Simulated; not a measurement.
# BF3H2O2 (built from SMILES FB(F)F.OO): Born-Oppenheimer dynamics

Aim: follow the atoms for 80 steps of 0.5 fs with a Nosé-Hoover thermostat, with velocities drawn for 200 K, and see to which side of the barrier the system falls.

Method: PBE0-D4/def2-SVP; program: unnamed code, Gaussian basis.

2 further runs of the same task are left out: 2 that didn't finish.

### 1 Where the work starts

The start, a first-order saddle point found at PBE0-D4 in triple zeta: 8 atoms, charge 0, spin multiplicity 1.

Atoms are counted from 1 here; the program's logs count them from 0.

Bond lengths: B1–F3 1.320 Å, B1–F4 1.326 Å, B1–O6 1.523 Å, F2–H5 1.107 Å, O6–O7 1.422 Å, O7–H8 0.966 Å. Angles: F3–B1–F4 120.4°, F3–B1–O6 117.0°, F4–B1–O6 111.5°, B1–O6–O7 112.6°, O6–O7–H8 100.2°.

Geometry (Å):

```
atom    x (Å)    y (Å)    z (Å)
  B1  -0.7326  -0.1798  -0.4028
  F2   0.3015  -0.1560  -1.6804
  F3  -0.9200  -1.4271  -0.0153
  F4  -1.7675   0.5844  -0.7263
  H5   0.8106   0.3722  -0.8508
  O6   0.3416   0.6157   0.3267
  O7   1.0526  -0.1690   1.2758
  H8   0.9137   0.3596   2.0729
```

### 2 The run

md/in.yaml

```yaml
crystal:
  periodic: [false, false, false]
  atoms:
    - {symbol: B, position_ang: [-0.732615, -0.179782, -0.402797]}
    - {symbol: F, position_ang: [0.301542, -0.156003, -1.680395]}
    - {symbol: F, position_ang: [-0.919975, -1.427130, -0.015295]}
    - {symbol: F, position_ang: [-1.767454, 0.584383, -0.726302]}
    - {symbol: H, position_ang: [0.810556, 0.372242, -0.850829]}
    - {symbol: O, position_ang: [0.341623, 0.615737, 0.326715]}
    - {symbol: O, position_ang: [1.052590, -0.169003, 1.275794]}
    - {symbol: H, position_ang: [0.913733, 0.359556, 2.072908]}
basis:
  gaussian: {orbitals: def2-SVP}
hamiltonian: {xc: pbe0, dispersion: d4}
md: {n_steps: 80, timestep: 0.5, temperature: 200, ensemble: nvt_nose_hoover, seed: 983, initial_velocities: maxwell_boltzmann}
```

On the command line:

```sh
$ dft run in.yaml --threads 4 --pin off --events-out ev --progress --plain --max-ram 9574MiB
```

**Question.** What will these runs give? Wanted: temperature at the start; mean temperature, second half; lowest and highest potential energy, from the first frame; largest change of potential + kinetic.

As calculated:

| quantity | value |
| --- | --- |
| length | 80 steps, 40.0 fs |
| temperature at the start | 200 K |
| mean temperature, second half | 737 K |
| lowest and highest potential energy, from the first frame | -681 and 65 meV |
| largest change of potential + kinetic | 47.2 meV |

In words: By the last frame it has moved back towards the start side of the step. The system runs downhill by 0.68 eV, and that energy turns into motion. The thermostat trades energy with the molecule, so the sum of potential and kinetic energy isn't conserved: it changes by -47 meV over the run. The mean temperature of the second half is still well above the 200 K set. The instant temperature ranges from 117 to 1062 K, as energy passes between motion and strain.

Cost: the run behind this (8 atoms in its input) took 3.1 min on 4 threads of Intel Xeon at 2.5 GHz. The host was shared, and the program was a development build.
